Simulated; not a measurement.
# InTe3Mo: one candidate of a structure search, part 2 of 3

Where does this trial cell of InTe3Mo go when cell and atoms are let free?

DFT PBE, scalar-relativistic, plane waves, PAW. Earlier steps stand in the parts before.

### 3 Coarse relaxation

The input, input.yaml:

```yaml
crystal:
  lattice:
    - [6.17726724, 0.0, 0.0]
    - [0.0, 6.17726724, 0.0]
    - [0.0, 0.0, 4.48142069]
  atoms:
    - { symbol: In, position: [0.0, 0.0, 0.5] }
    - { symbol: Te, position: [0.0, 0.5, 0.0] }
    - { symbol: Te, position: [0.5, 0.0, 0.0] }
    - { symbol: Te, position: [0.5, 0.5, 0.5] }
    - { symbol: Mo, position: [0.5, 0.5, 0.0] }
basis:
  ecutwfc: 420
kpoints:
  mp_grid: { grid: [4, 4, 4] }
hamiltonian:
  xc: pbe
scf:
  occupations: { method: gaussian, width: 0.1 }
  lower_state_search: "off"
output:
  forces: true
  stress: true
  eigenvalues: true
relax:
  adjacent_minimum: "off"
  f_tol: 0.04
  max_steps: 70
  cell: { stress_tol: 0.4 }
```

Launch:

```console
$ dft run input.yaml --threads 1 --pin off --max-ram 2560MiB --backend cpu --events-out ev --progress --plain --runs-dir out
```

Log:

```text
Warning: RAYON_NUM_THREADS=1 ignored (pool sized by the plan → 1); use --threads N
Engine: dft, aarch64-unknown-linux-gnu
Pseudopotentials: kind: paw
Pseudopotential: In, paw, valence charge 13, recommended cutoff 420 eV (normal), In.paw
Pseudopotential: Te, paw, valence charge 16, recommended cutoff 420 eV (normal), Te.paw
Pseudopotential: Mo, paw, valence charge 14, recommended cutoff 420 eV (normal), Mo.paw
Functional definition: PBE
  parameter kappa = 0.804
  parameter beta = 0.06672455060314922
  exchange = pbe_x(kappa = kappa, mu = beta*pi^2/3)
  correlation = pbe_c(beta = beta)
Crystal: 5 atoms, lattice volume = 171.005 Å³
Basis set: ecut = 420 eV, 3371 PW (Γ), exchange–correlation on 90×90×60 points (8 copies of the dense FFT grid, shifted against one another)
Bands: 45, of which v1, the nominal top of the filled ones, is band 38 counted from 1 (37 counted from 0)
Symmetry: 16 space group operations
Space group: P4/mmm (ITA 123), of the structure as read, at distance tolerance 5.6e-5 Å
k-points: 18 of 64
Non-local potential: In, projectors of the file, l = 0: 2, l = 1: 2, l = 2: 2, l = 3: 2
Non-local potential: Te, projectors of the file, l = 0: 2, l = 1: 2, l = 2: 2, l = 3: 2
Non-local potential: Mo, projectors of the file, l = 0: 3, l = 1: 2, l = 2: 2, l = 3: 1
PAW form: soft (Blöchl's): semilocal exchange-correlation on the pseudo side does not see the compensation charge
PAW one-centre angular grid: In, 590 points (default); XC on 64 Gauss nodes
PAW one-centre angular grid: Te, 590 points (default); XC on 64 Gauss nodes
PAW one-centre angular grid: Mo, 590 points (default); XC on 64 Gauss nodes
Initial density: superposition of atomic densities (neutral atoms: chi_scale 0, normalization atom), corrected by the library's trained network
Initial wavefunctions: pseudopotential atomic-orbital guess
Functional: x = pbe(κ = 0.804, μ = 0.2195149727645171), c = pbe(β = 0.06672455060314922)
SCF iter   1: F=—  HF=-31489.529020 eV  |F-HF|=—  |Δ(HF+E_count)|=         —  Δρ=7.00e-3  dr2=8.31e-2  ethr=1.77e-3  ⟨swp⟩=7.3  Hψ=3186  notcnv=0
preconditioner: auto → Kerker (q_TF=auto, 2.378 Å⁻¹)  [metal: Δε(μ)=0.087 eV  Ē_g=9.159 eV  σ=0.100 eV  W_gap=0.46  n_scr=38 (ndim 8)  ℏωp=17.3 eV  f_vac=0.001  D(μ)=6.14/eV (n_scr^D=46)]
SCF iter   2: F=—  HF=-31489.519074 eV  |F-HF|=—  |Δ(HF+E_count)|=   9.95e-3  Δρ=3.72e-3  dr2=3.73e-2  ethr=1.11e-4  ⟨swp⟩=1.7  Hψ=975  notcnv=0
SCF iter   3: F=—  HF=-31489.511767 eV  |F-HF|=—  |Δ(HF+E_count)|=   7.31e-3  Δρ=7.69e-4  dr2=5.26e-3  ethr=4.97e-5  ⟨swp⟩=2.0  Hψ=889  notcnv=0  defer=1
SCF iter   4: F=—  HF=-31489.510671 eV  |F-HF|=—  |Δ(HF+E_count)|=   1.10e-3  Δρ=2.73e-4  dr2=3.05e-4  ethr=7.02e-6  ⟨swp⟩=2.0  Hψ=972  notcnv=0  defer=1
SCF iter   5: F=—  HF=-31489.510654 eV  |F-HF|=—  |Δ(HF+E_count)|=   1.73e-5  Δρ=8.38e-5  dr2=3.71e-5  ethr=4.07e-7  ⟨swp⟩=2.0  Hψ=997  notcnv=0  defer=1
SCF iter   6: F=—  HF=-31489.510633 eV  |F-HF|=—  |Δ(HF+E_count)|=   2.12e-5  Δρ=2.87e-5  dr2=3.76e-6  ethr=4.95e-8  ⟨swp⟩=2.2  Hψ=1398  notcnv=0  defer=5
SCF iter   7: F=—  HF=-31489.510632 eV  |F-HF|=—  |Δ(HF+E_count)|=   3.93e-7  Δρ=1.39e-5  dr2=7.11e-7  ethr=5.01e-9  ⟨swp⟩=2.0  Hψ=1443  notcnv=0  defer=5
SCF iter   8: F=—  HF=-31489.510633 eV  |F-HF|=—  |Δ(HF+E_count)|=   2.75e-7  Δρ=4.93e-6  dr2=1.23e-7  ethr=9.47e-10  ⟨swp⟩=2.0  Hψ=1030  notcnv=0  defer=5
SCF iter   9: F=-31489.510633 eV  HF=-31489.510633 eV  |F-HF|=3.34e-9  |Δ(HF+E_count)|=   3.08e-8  Δρ=1.66e-6  dr2=1.32e-8  ethr=1.33e-10  ⟨swp⟩=9.3  Hψ=3236  notcnv=0
SCF 1 converged in 9 iterations: F = -31489.510633 eV  dr2 = 1.32e-8
relax step   1: F+E_penalty+E_count = -31489.51063277 eV  Δ(F+E_penalty+E_count) = +0.000e0 eV  max|allowed force component| = 1.104e-28 eV/Å  Δτ_max = 0.0000 Å  P = +5.689 GPa  Ω = 171.005 Å³  (9 SCF iters, dr2 threshold 1.00e-7 eV, accepted)
Crystal: 5 atoms, lattice volume = 174.754 Å³
Basis set: ecut = 420 eV, 3411 PW (Γ), exchange–correlation on 90×90×60 points (8 copies of the dense FFT grid, shifted against one another)
Initial density: handed on by an earlier stage of this run
Initial wavefunctions: those handed on with the density
iter 1 solved again at ethr=1.87e-3 eV; its pass at ethr=3.10e-3 eV (dr2=1.41e0 eV) is discarded
SCF iter   1: F=—  HF=-31490.874142 eV  |F-HF|=—  |Δ(HF+E_count)|=         —  Δρ=1.70e-2  dr2=1.40e0  ethr=1.87e-3  ⟨swp⟩=1.0  Hψ=4353  notcnv=0
preconditioner: auto → Kerker (q_TF=auto, 2.370 Å⁻¹)  [metal: Δε(μ)=0.014 eV  Ē_g=9.019 eV  σ=0.100 eV  W_gap=0.08  n_scr=38 (ndim 8)  ℏωp=17.1 eV  f_vac=0.005  D(μ)=7.50/eV (n_scr^D=64)]
SCF iter   2: F=—  HF=-31490.802298 eV  |F-HF|=—  |Δ(HF+E_count)|=   7.18e-2  Δρ=8.40e-3  dr2=3.36e-1  ethr=1.87e-3  ⟨swp⟩=1.0  Hψ=810  notcnv=0
SCF iter   3: F=—  HF=-31490.777881 eV  |F-HF|=—  |Δ(HF+E_count)|=   2.44e-2  Δρ=9.89e-4  dr2=2.12e-3  ethr=4.48e-4  ⟨swp⟩=1.9  Hψ=870  notcnv=0
SCF iter   4: F=—  HF=-31490.778599 eV  |F-HF|=—  |Δ(HF+E_count)|=   7.18e-4  Δρ=3.51e-4  dr2=2.82e-4  ethr=2.82e-6  ⟨swp⟩=2.0  Hψ=1087  notcnv=0
SCF iter   5: F=—  HF=-31490.778628 eV  |F-HF|=—  |Δ(HF+E_count)|=   2.89e-5  Δρ=1.07e-4  dr2=4.14e-5  ethr=3.75e-7  ⟨swp⟩=2.0  Hψ=998  notcnv=0
SCF iter   6: F=—  HF=-31490.778627 eV  |F-HF|=—  |Δ(HF+E_count)|=   1.53e-6  Δρ=3.23e-5  dr2=5.54e-6  ethr=5.52e-8  ⟨swp⟩=2.1  Hψ=1046  notcnv=0
SCF iter   7: F=—  HF=-31490.778627 eV  |F-HF|=—  |Δ(HF+E_count)|=   8.44e-8  Δρ=1.03e-5  dr2=5.00e-7  ethr=7.39e-9  ⟨swp⟩=1.2  Hψ=808  notcnv=0
SCF iter   8: F=-31490.778627 eV  HF=-31490.778627 eV  |F-HF|=7.13e-9  |Δ(HF+E_count)|=   4.89e-8  Δρ=3.97e-6  dr2=5.89e-8  ethr=6.67e-10  ⟨swp⟩=6.0  Hψ=2997  notcnv=0
SCF 2 converged in 8 iterations: F = -31490.778627 eV  dr2 = 5.89e-8
relax step   2: F+E_penalty+E_count = -31490.77862670 eV  Δ(F+E_penalty+E_count) = -1.268e0 eV  max|allowed force component| = 1.751e-29 eV/Å  Δτ_max = 0.0000 Å  P = +1.211 GPa  Ω = 174.754 Å³  energy of the carried Pulay correction = -7.784e-4 eV  (8 SCF iters, dr2 threshold 5.00e-7 eV, accepted)
Crystal: 5 atoms, lattice volume = 169.363 Å³
Basis set: ecut = 420 eV, 3317 PW (Γ), exchange–correlation on 90×90×60 points (8 copies of the dense FFT grid, shifted against one another)
iter 1 solved again at ethr=9.43e-4 eV; its pass at ethr=3.10e-3 eV (dr2=7.07e-1 eV) is discarded
SCF iter   1: F=—  HF=-31491.703401 eV  |F-HF|=—  |Δ(HF+E_count)|=         —  Δρ=1.29e-2  dr2=7.07e-1  ethr=9.43e-4  ⟨swp⟩=1.0  Hψ=4656  notcnv=0
preconditioner: auto → Kerker (q_TF=auto, 2.382 Å⁻¹)  [metal: Δε(μ)=0.018 eV  Ē_g=9.034 eV  σ=0.100 eV  W_gap=0.10  n_scr=30 (ndim 8)  ℏωp=17.4 eV  f_vac=0.006  D(μ)=7.72/eV (n_scr^D=72)]
SCF iter   2: F=—  HF=-31491.658167 eV  |F-HF|=—  |Δ(HF+E_count)|=   4.52e-2  Δρ=6.96e-3  dr2=2.01e-1  ethr=9.42e-4  ⟨swp⟩=1.2  Hψ=813  notcnv=0
SCF iter   3: F=—  HF=-31491.640465 eV  |F-HF|=—  |Δ(HF+E_count)|=   1.77e-2  Δρ=8.12e-4  dr2=1.66e-3  ethr=2.68e-4  ⟨swp⟩=1.6  Hψ=837  notcnv=0
SCF iter   4: F=—  HF=-31491.641038 eV  |F-HF|=—  |Δ(HF+E_count)|=   5.74e-4  Δρ=3.82e-4  dr2=4.92e-4  ethr=2.21e-6  ⟨swp⟩=2.0  Hψ=1084  notcnv=0
SCF iter   5: F=—  HF=-31491.640943 eV  |F-HF|=—  |Δ(HF+E_count)|=   9.59e-5  Δρ=8.15e-5  dr2=2.52e-5  ethr=6.56e-7  ⟨swp⟩=1.2  Hψ=815  notcnv=0
SCF iter   6: F=—  HF=-31491.640946 eV  |F-HF|=—  |Δ(HF+E_count)|=   3.05e-6  Δρ=3.70e-5  dr2=7.01e-6  ethr=3.36e-8  ⟨swp⟩=2.1  Hψ=1396  notcnv=0
SCF iter   7: F=—  HF=-31491.640946 eV  |F-HF|=—  |Δ(HF+E_count)|=   5.99e-7  Δρ=1.31e-5  dr2=6.43e-7  ethr=9.34e-9  ⟨swp⟩=2.5  Hψ=1324  notcnv=0
SCF iter   8: F=-31491.640946 eV  HF=-31491.640946 eV  |F-HF|=8.63e-9  |Δ(HF+E_count)|=   2.20e-7  Δρ=4.45e-6  dr2=6.32e-8  ethr=6.67e-10  ⟨swp⟩=6.3  Hψ=3011  notcnv=0
SCF 3 converged in 8 iterations: F = -31491.640946 eV  dr2 = 6.32e-8
relax step   3: F+E_penalty+E_count = -31491.64094644 eV  Δ(F+E_penalty+E_count) = -8.623e-1 eV  max|allowed force component| = 3.518e-29 eV/Å  Δτ_max = 0.0000 Å  P = -0.630 GPa  Ω = 169.363 Å³  energy of the carried Pulay correction = -1.231e-4 eV  (8 SCF iters, dr2 threshold 5.00e-7 eV, accepted)
[... 13 lines left out ...]
relax step   4: F+E_penalty+E_count = -31492.12837395 eV  Δ(F+E_penalty+E_count) = -4.874e-1 eV  max|allowed force component| = 1.081e-28 eV/Å  Δτ_max = 0.0000 Å  P = +0.222 GPa  Ω = 158.005 Å³  energy of the carried Pulay correction = +1.618e-3 eV  (8 SCF iters, dr2 threshold 5.00e-7 eV, accepted)
[... 12 lines left out ...]
relax step   5: F+E_penalty+E_count = -31492.20334063 eV  Δ(F+E_penalty+E_count) = -7.497e-2 eV  max|allowed force component| = 7.889e-30 eV/Å  Δτ_max = 0.0000 Å  P = +3.141 GPa  Ω = 147.216 Å³  energy of the carried Pulay correction = +3.413e-3 eV  (7 SCF iters, dr2 threshold 5.00e-7 eV, accepted)
[... 12 lines left out ...]
relax step   6: F+E_penalty+E_count = -31492.27668278 eV  Δ(F+E_penalty+E_count) = -7.334e-2 eV  max|allowed force component| = 2.619e-29 eV/Å  Δτ_max = 0.0000 Å  P = +0.381 GPa  Ω = 154.634 Å³  energy of the carried Pulay correction = +2.083e-3 eV  (7 SCF iters, dr2 threshold 5.00e-7 eV, accepted)
[... 12 lines left out ...]
relax step   7: F+E_penalty+E_count = -31492.28946659 eV  Δ(F+E_penalty+E_count) = -1.278e-2 eV  max|allowed force component| = 4.749e-29 eV/Å  Δτ_max = 0.0000 Å  P = -0.068 GPa  Ω = 155.316 Å³  energy of the carried Pulay correction = +1.879e-3 eV  (6 SCF iters, dr2 threshold 5.00e-7 eV, accepted)
[... 12 lines left out ...]
relax step   8: F+E_penalty+E_count = -31492.31027367 eV  Δ(F+E_penalty+E_count) = -2.081e-2 eV  max|allowed force component| = 3.282e-29 eV/Å  Δτ_max = 0.0000 Å  P = +0.198 GPa  Ω = 155.316 Å³  stress off target by 4.12e-1 GPa  SCF on the basis re-selected at this cell (its energy is not comparable with the rows above)  (6 SCF iters)
[... 14 lines left out ...]
relax step   9: F+E_penalty+E_count = -31492.31090582 eV  Δ(F+E_penalty+E_count) = -6.322e-4 eV  max|allowed force component| = 1.123e-28 eV/Å  Δτ_max = 0.0000 Å  P = +0.062 GPa  Ω = 155.728 Å³  energy of the carried Pulay correction = -7.021e-5 eV  (6 SCF iters, dr2 threshold 4.24e-7 eV, accepted)
iter 1 solved again at ethr=3.24e-7 eV; its pass at ethr=3.10e-3 eV (dr2=2.43e-4 eV) is discarded
SCF iter   1: F=—  HF=-31492.310813 eV  |F-HF|=—  |Δ(HF+E_count)|=         —  Δρ=9.10e-5  dr2=2.76e-7  ethr=3.24e-7  ⟨swp⟩=4.0  Hψ=5312  notcnv=0
eigensolver tolerance schedule: the retry pair's looser diagonalisation over-reported the residual by 880.14 of it (diagonalisation noise at 0.10 of the residual, at the tolerance the schedule requests for it); recorded, not acted on — ethr = c·dr2/N_el stays at c = 1.0e-1
SCF iter   2: F=—  HF=-31492.310916 eV  |F-HF|=—  |Δ(HF+E_count)|=   1.03e-4  Δρ=4.59e-5  dr2=6.97e-8  ethr=3.68e-10  ⟨swp⟩=2.7  Hψ=1572  notcnv=0
iter 3 did not close the SCF: its close was put off for the readings that it lacked (scf_convergence_deferred on its scf_iter line)
SCF iter   3: F=-31492.310971 eV  HF=-31492.310971 eV  |F-HF|=9.91e-8  |Δ(HF+E_count)|=   5.52e-5  Δρ=2.08e-6  dr2=1.12e-9  ethr=9.30e-11  ⟨swp⟩=2.0  Hψ=968  notcnv=0
iter 4 did not close the SCF: its close was put off for the readings that it lacked (scf_convergence_deferred on its scf_iter line)
SCF iter   4: F=-31492.310971 eV  HF=-31492.310971 eV  |F-HF|=9.46e-11  |Δ(HF+E_count)|=   9.98e-8  Δρ=3.24e-7  dr2=2.02e-10  ethr=1.50e-12  ⟨swp⟩=2.1  Hψ=981  notcnv=0
iter 5 did not close the SCF: its close was put off for the readings that it lacked (scf_convergence_deferred on its scf_iter line)
SCF iter   5: F=-31492.310971 eV  HF=-31492.310971 eV  |F-HF|=3.64e-12  |Δ(HF+E_count)|=  4.00e-11  Δρ=4.56e-8  dr2=5.08e-12  ethr=1.00e-12  ⟨swp⟩=1.2  Hψ=813  notcnv=0
SCF iter   6: F=-31492.310971 eV  HF=-31492.310971 eV  |F-HF|=3.64e-12  |Δ(HF+E_count)|=  1.09e-11  Δρ=2.76e-8  dr2=1.38e-12  ethr=1.00e-12  ⟨swp⟩=2.3  Hψ=1905  notcnv=0
SCF 10 converged in 6 iterations: F = -31492.310971 eV  dr2 = 1.38e-12
relax step  10: F+E_penalty+E_count = -31492.31097088 eV  Δ(F+E_penalty+E_count) = -6.506e-5 eV  max|allowed force component| = 1.079e-28 eV/Å  Δτ_max = 0.0000 Å  P = +0.062 GPa  Ω = 155.728 Å³  stress off target by 1.11e-1 GPa  SCF on the basis re-selected at this cell (its energy is not comparable with the rows above)  (6 SCF iters)
basis re-selected at this cell: Δ(F+E_penalty+E_count) = -6.506e-5 eV, ΔP = -0.000 GPa vs the last step (what re-selecting the basis moved, of the pressure what is left beyond the Pulay correction that the steps carried, after the strain that the cell walked since its last selection, with what the two solves' SCF thresholds leave and, on support functions, any second-order correction that the steps lacked; it is no measure of the basis error at this ecutwfc). This SCF's stress stands 1.11e-1 GPa from its target on what of the cell is left free (relax.cell.stress_tol is 4.00e-1 GPa) and its largest allowed force component is 1.08e-28 eV/Å (relax.f_tol is 4.00e-2 eV/Å): within both
SCF converged after 6 iterations
Free energy (F): -31492.310971 eV
Harris-Foulkes:  -31492.310971 eV  (|F-HF|=3.64e-12)
Internal energy: -31492.286421 eV  (E = F + TS)
E sigma→0 (E₀):  -31492.298696 eV
Entropy (-TS):   -0.024550 eV (-4.910 meV/atom)
Fermi energy:    9.177591 eV
--- Per-component energies (eV) ---
  E_band       = -1023.869395
  E_kinetic    = 1219.811070
  E_local      = -6689.810645  (includes V_loc(G=0)·N_el)
  E_nonlocal   = -420.022583
  E_hartree    = 3542.336444
  E_xc         = -769.707166
  E_vxc        = -637.586585  (∫ρ·V_xc dr)
  E_paw        = -21339.471108  (= ΣΔE_a)
  E_vpaw       = -1580.933097  (= ΣTr[D̂ρ^β])
  E_aug_tail   = -0.000487  (compensation charges beyond the density's cutoff)
  E_ewald      = -7035.421945
  E_smearing   = -0.024550  (= −TS)
  E_closure    = -0.000000  (closes the sum)
  Σ components = -31492.310971   (vs F -31492.310971, Δ=0.00e0)
--- Forces (eV/Å), atoms counted from 1 ---
  atom   1  In     0.00000000    -0.00000000     0.00000000
  atom   2  Te    -0.00000000     0.00000000     0.00000000
  atom   3  Te     0.00000000    -0.00000000     0.00000000
  atom   4  Te     0.00000000     0.00000000     0.00000000
  atom   5  Mo    -0.00000000     0.00000000     0.00000000
  max |Σ_I F_I| component: 9.47e-29 eV/Å
--- Stress (GPa, compression-positive) ---
        0.037998      -0.000000       0.000000
       -0.000000       0.037998       0.000000
        0.000000       0.000000       0.111073
  P = ⅓ Tr σ = 0.0624 GPa (0.624 kbar)
--- Band table (eV; the first three rows and the last of 18) ---
  k-point 0: bands = ["-52.3973", "-27.6681", "-27.6661", "-27.6656", "-27.6354", "-27.6354", "-27.6346", "-27.6318", "-27.6313", "-27.6301", "-27.6293", "-27.6293", "-27.6250", "-27.6224", "-27.6224", "-27.6215", "-26.5144", "-26.5127", "-26.5127", "-5.3783", "-5.3782", "-5.3744", "-5.3743", "-5.3743", "-3.1287", "-1.5155", "-1.5137", "5.1229", "5.1229", "5.1265", "5.1766", "7.7153", "7.7153", "7.7175", "8.0898", "8.0898", "8.0906", "8.7485", "8.7487", "8.7487", "9.2107", "9.2134", "12.7038", "13.1843", "13.1843"]
  k-point 1: bands = ["-52.3972", "-27.7037", "-27.6662", "-27.6656", "-27.6344", "-27.6343", "-27.6343", "-27.6316", "-27.6312", "-27.6301", "-27.6294", "-27.6294", "-27.6256", "-27.6247", "-27.6247", "-27.6215", "-26.5111", "-26.5111", "-26.4748", "-5.3774", "-5.3763", "-5.3753", "-5.3753", "-5.3744", "-2.9254", "-1.6226", "-1.5036", "4.3097", "5.3104", "5.3104", "5.4898", "6.7616", "6.7616", "7.7276", "7.7771", "7.9061", "8.5827", "8.5827", "9.2329", "9.2527", "9.2527", "10.1621", "12.0340", "12.5154", "12.5154"]
  k-point 2: bands = ["-52.3972", "-27.7373", "-27.6662", "-27.6656", "-27.6341", "-27.6323", "-27.6323", "-27.6319", "-27.6305", "-27.6301", "-27.6300", "-27.6300", "-27.6275", "-27.6275", "-27.6263", "-27.6215", "-26.5094", "-26.5094", "-26.4374", "-5.3764", "-5.3763", "-5.3763", "-5.3744", "-5.3744", "-2.6418", "-1.8150", "-1.4934", "4.4298", "4.4927", "5.7843", "5.7843", "5.9534", "5.9534", "7.5181", "7.7378", "8.5555", "8.7247", "8.7247", "9.2447", "9.6489", "9.6489", "9.9677", "11.3924", "12.1275", "12.1275"]
  k-point 17: bands = ["-52.3968", "-27.7413", "-27.7383", "-27.7383", "-27.6330", "-27.6327", "-27.6321", "-27.6321", "-27.6301", "-27.6301", "-27.6297", "-27.6294", "-27.6287", "-27.6241", "-27.6238", "-27.6238", "-26.4318", "-26.4313", "-26.4313", "-5.3815", "-5.3814", "-5.3814", "-5.3712", "-5.3710", "-1.6445", "-1.6418", "-1.6418", "3.1636", "4.5195", "4.5195", "4.5238", "4.9229", "4.9702", "4.9758", "9.2356", "9.2362", "9.2362", "9.7208", "9.7250", "9.7250", "13.8196", "13.8196", "13.8242", "14.3389", "14.3389"]
--- Relaxed structure (8 steps of the walk, 8 accepted, 2 SCFs on fresh bases) ---
  F+E_penalty+E_count = -31492.31097088 eV   max|allowed force component| = 1.079e-28 eV/Å   (the final SCF, on the basis selected at the relaxed cell)
  cell:  # Å, volume = 155.7281 Å³
    - [5.381690284497955, 2.1567837567218975e-33, 6.765066166787902e-33]
    - [-4.702056513101777e-33, 5.381690284497956, -8.548432514025844e-34]
    - [5.840835409307185e-33, -6.201629433701517e-34, 5.376871742339105]
  atoms:
    - { symbol: In, position: [6.973270495419354e-35, 3.0025588052930848e-34, 0.49999999999999994] }
    - { symbol: Te, position: [-8.81044091717024e-35, 0.49999999999999994, 3.819145519224286e-35] }
    - { symbol: Te, position: [0.49999999999999994, -2.253806816368696e-34, -1.4017523114515462e-35] }
    - { symbol: Te, position: [0.49999999999999994, 0.49999999999999994, 0.49999999999999994] }
    - { symbol: Mo, position: [0.49999999999999994, 0.49999999999999994, -5.607009245806202e-35] }
```

Wall time 79 s (1 thread of Arm Neoverse V2, shared host); peak memory 0.48 GiB.

The steps of the relaxation:

| step | E - E(step 1) (eV/cell) | largest force component (eV/Å) | pressure (GPa) | volume (Å³) |
| --- | --- | --- | --- | --- |
| 1 | 0.0000 | 0.0000 | 5.69 | 171.00 |
| 2 | -1.2680 | 0.0000 | 1.21 | 174.75 |
| 3 | -2.1303 | 0.0000 | -0.63 | 169.36 |
| 4 | -2.6177 | 0.0000 | 0.22 | 158.01 |
| 5 | -2.6927 | 0.0000 | 3.14 | 147.22 |
| 6 | -2.7660 | 0.0000 | 0.38 | 154.63 |
| 7 | -2.7788 | 0.0000 | -0.07 | 155.32 |
| 8 | -2.7996 | 0.0000 | 0.20 | 155.32 |
| 9 | -2.8003 | 0.0000 | 0.06 | 155.73 |
| 10 | -2.8003 | 0.0000 | 0.06 | 155.73 |

Step 1 is the start. Steps 8, 10 each repeat the geometry before them on a plane-wave basis chosen anew, so the energy can jump there without any move.

|  | before | after | change |
| --- | --- | --- | --- |
| a (Å) | 6.177 | 5.382 | -12.9 % |
| b (Å) | 6.177 | 5.382 | -12.9 % |
| c (Å) | 4.481 | 5.377 | +20.0 % |
| volume (Å³/atom) | 34.20 | 31.15 | -8.9 % |
| shortest distance (Å) | 2.241 | 2.688 | +20.0 % |
| space group (0.01 Å) | P4/mmm | Pm-3m | changed |

Forces and stress were held to the start's 16 operations: a distortion of lower symmetry was not tested.

### 4 Spin check on a coarse mesh

The input, input.yaml:

```yaml
crystal:
  lattice:
    - [5.3800841038, 0.0, 0.0]
    - [0.0, 5.3800841038, 0.0]
    - [0.0, 0.0, 5.3800841038]
  atoms:
    - { symbol: In, position: [0.0, 0.0, 0.0] }
    - { symbol: Te, position: [0.0, 0.5, 0.5] }
    - { symbol: Te, position: [0.5, 0.0, 0.5] }
    - { symbol: Te, position: [0.5, 0.5, 0.0] }
    - { symbol: Mo, position: [0.5, 0.5, 0.5], spin: 1.0 }
basis:
  ecutwfc: 420
kpoints:
  mp_grid: { grid: [4, 4, 4] }
hamiltonian:
  xc: pbe
scf:
  occupations: { method: gaussian, width: 0.1 }
  lower_state_search: "off"
output:
  forces: true
  stress: true
  eigenvalues: true
  populations: true
magnetization:
  spin_polarized: true
```

Launch:

```console
$ dft run input.yaml --threads 1 --pin off --max-ram 2560MiB --backend cpu --events-out ev --progress --plain --runs-dir out
```

Log (excerpt; [...] marks lines left out):

```text
[...]
SCF converged after 19 iterations
Magnetization: 0.8688 μB (37.9344 up, 37.0656 down)
Absolute magnetization: 1.0717 μB (∫|ρ↑−ρ↓|, with the PAW one-centre terms)
Spin contamination: 0.0525 ħ² per cell (⟨S²⟩ above its minimum at these occupations)
[...]
       -0.000000       0.560283       0.000000
        0.000000       0.000000       0.560283
  P = ⅓ Tr σ = 0.5603 GPa (5.603 kbar)
--- Band table (eV; the first three rows and the last of 20) ---
[...]
--- Löwdin populations: 5 sites ---
  site symbol       q [e]    m [muB]
     0     In     12.9743     0.0694
     1     Te     15.9467    -0.0371
     2     Te     15.9467    -0.0371
     3     Te     15.9467    -0.0371
     4     Mo     13.9804     0.8987
  spilling = 0.002738 (of n_electrons = 75.000000)
```

Run time: 18 s. Hardware: 1 thread of Arm Neoverse V2, shared host; peak memory 0.47 GiB.

Site by site:

| atom | moment in the atom's sphere (μB) | Löwdin electrons |
| --- | --- | --- |
| In1 | 0.03 | 12.97 |
| Te2 | -0.02 | 15.95 |
| Te3 | -0.02 | 15.95 |
| Te4 | -0.02 | 15.95 |
| Mo5 | 0.74 | 13.98 |

The Löwdin counts miss 0.21 of the 75 electrons, which the atomic orbitals do not span, so they are no charges.

The same cell is solved with trial moments on Mo. The largest site moment that stays is 0.74 μB and the cell's total 0.87 μB. The workflow keeps spin only above 0.25 μB on a site, so spin is kept from here on.

(Continued in part 3 of 3.)
